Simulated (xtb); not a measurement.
# C2H5FOSi (SMILES FC1C[SiH2]O1): GFN2-xTB

Aim: the adiabatic singlet–triplet gap of C2H5FOSi at GFN2-xTB, from 2 runs. 

Program for the calculation: xtb 6.7.1.

6 further runs of the same task are left out: 6 set aside as unsound or not needed.

## (1) The system as given

The species is C2H5FOSi (10 atoms), meant as a singlet with charge 0. SMILES: `FC1C[SiH2]O1`. Geometry: a rough force-field guess. The run starts from this shape.

Bond lengths: F1–C2 1.329 Å, C2–C3 1.530 Å, C3–Si4 1.876 Å, C2–O5 1.454 Å, Si4–O5 1.722 Å, C2–H6 1.108 Å, C3–H7 1.088 Å, C3–H8 1.130 Å, Si4–H9 1.438 Å, Si4–H10 1.454 Å. Some angles: F1–C2–C3 113.7°, F1–C2–O5 109.6°, C3–C2–O5 97.5°, C2–C3–Si4 85.5°, C3–Si4–O5 77.1°, C2–O5–Si4 93.8°, F1–C2–H6 112.7°, C3–C2–H6 111.2°, O5–C2–H6 111.2°, C2–C3–H7 118.9°.

## (2) A structure relaxation at GFN2-xTB

xcontrol

```
$chrg 0
$spin 0
$end
```

coord

```
$coord
     -3.246549482107     -0.172531995178     -2.042604968108  f
     -2.064714763766      0.482258107004      0.075211099760  c
      0.583736399897      1.558079189754     -0.359047963679  c
      1.725697897008     -1.734579609794      0.288183234005  si
     -1.315438355352     -1.778421255885      1.447341238851  o
     -3.210077767902      1.754988651940      1.279344586372  h
      1.064293753389      2.291670871334     -2.218538470311  h
      1.310903012653      2.966681043050      1.072608548338  h
      1.785035297322     -3.379775173893     -1.874041397791  h
      3.524150249815     -2.085123805912      2.336835325712  h
$end
```

On the command line:

```sh
xtb coord -I xcontrol --opt --json > out.txt
```

Standard output:

```text
* xtb version 6.7.1
   ID    Z sym.   atoms
    1    9 f      1
    2    6 c      2, 3
    3   14 si     4
    4    8 o      5
    5    1 h      6-10

           -------------------------------------------------
          |                Calculation Setup                |
           -------------------------------------------------

          program call               : xtb coord -I xcontrol --opt --json
          coordinate file            : coord
          omp threads                :                     1

           -------------------------------------------------
          |                 G F N 2 - x T B                 |
           -------------------------------------------------

      * Hamiltonian:
        H0-scaling (s, p, d)           1.850000    2.230000    2.230000
        zeta-weighting                 0.500000
      * Dispersion:
        s8                             2.700000
        a1                             0.520000
        a2                             5.000000
        s9                             5.000000
      * Repulsion:
        kExp                           1.500000    1.000000
        rExp                           1.000000
      * Coulomb:
        alpha                          2.000000
        third order                    shell-resolved
        anisotropic                    true
        a3                             3.000000
        a5                             4.000000
        cn-shift                       1.200000
        cn-exp                         4.000000
        max-rad                        5.000000

          ...................................................
          :                      SETUP                      :
          :.................................................:
          :  # basis functions                  31          :
          :  # atomic orbitals                  30          :
          :  # shells                           16          :
          :  # electrons                        30          :
          :  max. iterations                   250          :
          :  Hamiltonian                  GFN2-xTB          :
          :  restarted?                      false          :
          :  GBSA solvation                  false          :
          :  PC potential                    false          :
          :  electronic temp.          300.0000000     K    :
          :  accuracy                    1.0000000          :
          :  -> integral cutoff          0.2500000E+02      :
          :  -> integral neglect         0.1000000E-07      :
          :  -> SCF convergence          0.1000000E-05 Eh   :
          :  -> wf. convergence          0.1000000E-03 e    :
          :  Broyden damping             0.4000000          :
          :  net charge                          0          :
          :  unpaired electrons                  0          :
          ...................................................

 iter      E             dE          RMSdq      gap      omega  full diag
   1    -17.3660376 -0.173660E+02  0.779E+00    5.96       0.0  T
   2    -17.4793304 -0.113293E+00  0.347E+00    4.63       1.0  T
   3    -17.4807556 -0.142521E-02  0.293E+00    5.35       1.0  T
[... 8 lines of this table left out ...]
  12    -17.4896981 -0.200079E-08  0.240E-04    5.02     131.5  T

   *** convergence criteria satisfied after 12 iterations ***

         #    Occupation            Energy/Eh            Energy/eV
      -------------------------------------------------------------
         1        2.0000           -0.8268532             -22.4998
       ...           ...                  ...                  ...
         9        2.0000           -0.4947315             -13.4623
        10        2.0000           -0.4894677             -13.3191
        11        2.0000           -0.4800773             -13.0636
[... 8 lines of this table left out ...]
        20                         -0.0575803              -1.5668
       ...                                ...                  ...
        30                          0.7359161              20.0253
      -------------------------------------------------------------
                  HL-Gap            0.1843331 Eh            5.0160 eV
             Fermi-level           -0.3175846 Eh           -8.6419 eV

 SCC (total)                   0 d,  0 h,  0 min,  0.005 sec
 SCC setup                      ...        0 min,  0.000 sec (  1.413%)
 Dispersion                     ...        0 min,  0.000 sec (  0.825%)
 classical contributions        ...        0 min,  0.000 sec (  0.288%)
 integral evaluation            ...        0 min,  0.001 sec ( 15.906%)
 iterations                     ...        0 min,  0.002 sec ( 50.421%)
 molecular gradient             ...        0 min,  0.001 sec ( 29.753%)
 printout                       ...        0 min,  0.000 sec (  1.220%)

[... 3 lines left out ...]
         :: total energy             -17.373817639845 Eh    ::
[... 39 lines left out ...]
          :   energy convergence         0.5000000E-05 Eh   :
          :   grad. convergence          0.1000000E-02 Eh/α :
[... 26 lines left out ...]
 * total energy  :   -17.3738176 Eh     change       -0.1124540E-09 Eh
[... 16 lines left out ...]
 * total energy  :   -17.3828065 Eh     change       -0.8988876E-02 Eh
[... 16 lines left out ...]
 * total energy  :   -17.3849908 Eh     change       -0.2184333E-02 Eh
[... 16 lines left out ...]
 * total energy  :   -17.3858176 Eh     change       -0.8267974E-03 Eh
[... 16 lines left out ...]
 * total energy  :   -17.3861368 Eh     change       -0.3191813E-03 Eh
[... 16 lines left out ...]
 * total energy  :   -17.3863534 Eh     change       -0.2165500E-03 Eh
[... 16 lines left out ...]
 * total energy  :   -17.3865432 Eh     change       -0.1897828E-03 Eh
[... 16 lines left out ...]
 * total energy  :   -17.3867066 Eh     change       -0.1634239E-03 Eh
[... 16 lines left out ...]
 * total energy  :   -17.3867860 Eh     change       -0.7945347E-04 Eh
[... 16 lines left out ...]
 * total energy  :   -17.3868089 Eh     change       -0.2283110E-04 Eh
[... 18 lines left out ...]
 * total energy  :   -17.3868140 Eh     change       -0.5173457E-05 Eh
[... 18 lines left out ...]
 * total energy  :   -17.3868180 Eh     change       -0.3938439E-05 Eh
[... 4 lines left out ...]
   *** GEOMETRY OPTIMIZATION CONVERGED AFTER 12 ITERATIONS ***
[... 2 lines left out ...]
 total energy gain   :        -0.0130003 Eh       -8.1578 kcal/mol
[... 15 lines left out ...]
 final structure:
[... 41 lines left out ...]
          |                Final Singlepoint                |
[... 18 lines left out ...]
          :  -> SCF convergence          0.1000000E-05 Eh   :
          :  -> wf. convergence          0.1000000E-03 e    :
[... 10 lines left out ...]
   *** convergence criteria satisfied after 3 iterations ***
[... 25 lines left out ...]
         :::::::::::::::::::::::::::::::::::::::::::::::::::::
         ::                     SUMMARY                     ::
         :::::::::::::::::::::::::::::::::::::::::::::::::::::
         :: total energy             -17.386817980864 Eh    ::
         :: gradient norm              0.000628810767 Eh/a0 ::
         :: HOMO-LUMO gap              5.114972942344 eV    ::
         ::.................................................::
         :: SCC energy               -17.508667634766 Eh    ::
         :: -> isotropic ES            0.056728329832 Eh    ::
         :: -> anisotropic ES         -0.002348711487 Eh    ::
         :: -> anisotropic XC         -0.005798363097 Eh    ::
         :: -> dispersion             -0.005329433913 Eh    ::
         :: repulsion energy           0.121849653902 Eh    ::
         :: add. restraining           0.000000000000 Eh    ::
         :: total charge               0.000000000000 e     ::
         :::::::::::::::::::::::::::::::::::::::::::::::::::::

           -------------------------------------------------
          |                Property Printout                |
           -------------------------------------------------

    * Orbital Energies and Occupations

         #    Occupation            Energy/Eh            Energy/eV
      -------------------------------------------------------------
         1        2.0000           -0.8133733             -22.1330
       ...           ...                  ...                  ...
         3        2.0000           -0.6725198             -18.3002
         4        2.0000           -0.6369891             -17.3334
         5        2.0000           -0.5797770             -15.7765
[... 20 lines of this table left out ...]
        26                          0.2712381               7.3808
       ...                                ...                  ...
        30                          0.6880683              18.7233
      -------------------------------------------------------------
                  HL-Gap            0.1879718 Eh            5.1150 eV
             Fermi-level           -0.3220833 Eh           -8.7643 eV

     #   Z          covCN         q      C6AA      α(0)
     1   9 f        0.784    -0.248    11.746     4.048
     2   6 c        4.102     0.276    16.347     5.743
     3   6 c        3.705    -0.193    24.454     7.070
[... 6 lines of this table left out ...]
    10   1 h        0.921    -0.053     4.160     3.190

 Mol. C6AA /au·bohr⁶  :       1230.841966
 Mol. C8AA /au·bohr⁸  :      37405.228384
 Mol. α(0) /au        :         55.430184

Wiberg/Mayer (AO) data.
largest (>0.10) Wiberg bond orders for each atom

 ---------------------------------------------------------------------------
     #   Z sym  total        # sym  WBO       # sym  WBO       # sym  WBO
 ---------------------------------------------------------------------------
     1   9 f    1.025 --     2 c    0.931
     2   6 c    3.881 --     3 c    1.015     5 o    1.010     6 h    0.960
                             1 f    0.931
     3   6 c    3.967 --     2 c    1.015     8 h    0.987     7 h    0.984
                             4 si   0.857
     4  14 si   3.658 --     5 o    1.041     9 h    0.883    10 h    0.883
                             3 c    0.857
     5   8 o    2.197 --     4 si   1.041     2 c    1.010
     6   1 h    0.999 --     2 c    0.960
     7   1 h    0.997 --     3 c    0.984
     8   1 h    0.999 --     3 c    0.987
     9   1 h    0.998 --     4 si   0.883
    10   1 h    0.997 --     4 si   0.883
 ---------------------------------------------------------------------------

Topologies differ in total number of bonds
Writing topology from bond orders to xtbtopo.mol

molecular dipole:
                 x           y           z       tot (Debye)
 q only:        1.470       0.006       0.300
   full:        1.114       0.256       0.390       3.071
molecular quadrupole (traceless):
                xx          xy          yy          xz          yz          zz
 q only:       -1.050      -3.047       1.224      -1.899       1.018      -0.174
  q+dip:       -3.537      -2.102       1.476      -3.126       2.252       2.061
   full:       -2.546      -2.718       2.154      -2.964       1.408       0.391

           -------------------------------------------------
          |                Geometry Summary                 |
           -------------------------------------------------

      molecular mass/u    :       92.1444823
   center of mass at/Å    :       -0.3009199      -0.2712788      -0.0773618
  moments of inertia/u·Å² :        0.5751653E+02   0.1542975E+03   0.1819245E+03
rotational constants/cm⁻¹ :        0.2930919E+00   0.1092541E+00   0.9266277E-01

 * 10 selected distances

     #   Z          #   Z                                           value/Å
     1   9 f        2   6 c                                       1.3650679
     2   6 c        3   6 c                                       1.5260723
     3   6 c        4  14 si                                      1.9121471 (max)
     2   6 c        5   8 o                                       1.3985974
     4  14 si       5   8 o                                       1.6705466
     2   6 c        6   1 h                                       1.0959554
     3   6 c        7   1 h                                       1.0851295
     3   6 c        8   1 h                                       1.0843089 (min)
     4  14 si       9   1 h                                       1.4539579
     4  14 si      10   1 h                                       1.4547066

 * 7 distinct bonds (by element types)

   Z      Z             #   av. dist./Å        max./Å        min./Å
   1 H    6 C           3     1.0884646     1.0959554     1.0843089
   6 C    6 C           1     1.5260723     1.5260723     1.5260723
   6 C    8 O           1     1.3985974     1.3985974     1.3985974
   6 C    9 F           1     1.3650679     1.3650679     1.3650679
   1 H   14 Si          2     1.4543323     1.4547066     1.4539579
   6 C   14 Si          1     1.9121471     1.9121471     1.9121471
   8 O   14 Si          1     1.6705466     1.6705466     1.6705466

optimized geometry written to: xtbopt.coord

           -------------------------------------------------
          | TOTAL ENERGY              -17.386817980864 Eh   |
          | GRADIENT NORM               0.000628810767 Eh/α |
          | HOMO-LUMO GAP               5.114972942344 eV   |
           -------------------------------------------------

------------------------------------------------------------------------
------------------------------------------------------------------------
 total:
 * wall-time:     0 d,  0 h,  0 min,  0.062 sec
 *  cpu-time:     0 d,  0 h,  0 min,  0.062 sec
 * ratio c/w:     1.000 speedup
 SCF:
 * wall-time:     0 d,  0 h,  0 min,  0.005 sec
 *  cpu-time:     0 d,  0 h,  0 min,  0.005 sec
 * ratio c/w:     1.000 speedup
 ANC optimizer:
 * wall-time:     0 d,  0 h,  0 min,  0.049 sec
 *  cpu-time:     0 d,  0 h,  0 min,  0.049 sec
 * ratio c/w:     1.000 speedup
```

Standard error:

```text
normal termination of xtb
```

Wall time 0.083 s (1 thread of Intel Xeon Platinum 8488C (Sapphire Rapids), shared host).

Step by step:

| step | energy from the first frame kept (eV) |
| --- | --- |
| 0 | 0.0000 |
| 1 | -0.2446 |
| 2 | -0.3040 |
| 3 | -0.3265 |
| 4 | -0.3352 |
| 5 | -0.3411 |
| 6 | -0.3463 |
| 7 | -0.3507 |
| 8 | -0.3529 |
| 9 | -0.3535 |
| 10 | -0.3536 |
| 11 | -0.3538 |

After the run. Bond lengths: F1–C2 1.365 Å, C2–C3 1.526 Å, C3–Si4 1.912 Å, C2–O5 1.399 Å, Si4–O5 1.671 Å, C2–H6 1.096 Å, C3–H7 1.085 Å, C3–H8 1.084 Å, Si4–H9 1.454 Å, Si4–H10 1.455 Å. Some angles: F1–C2–C3 112.5°, F1–C2–O5 109.6°, C3–C2–O5 101.5°, C2–C3–Si4 83.4°, C3–Si4–O5 78.1°, C2–O5–Si4 97.0°, F1–C2–H6 106.1°, C3–C2–H6 116.6°, O5–C2–H6 110.5°, C2–C3–H7 111.6°.

(Continued in part 2 of 2.)
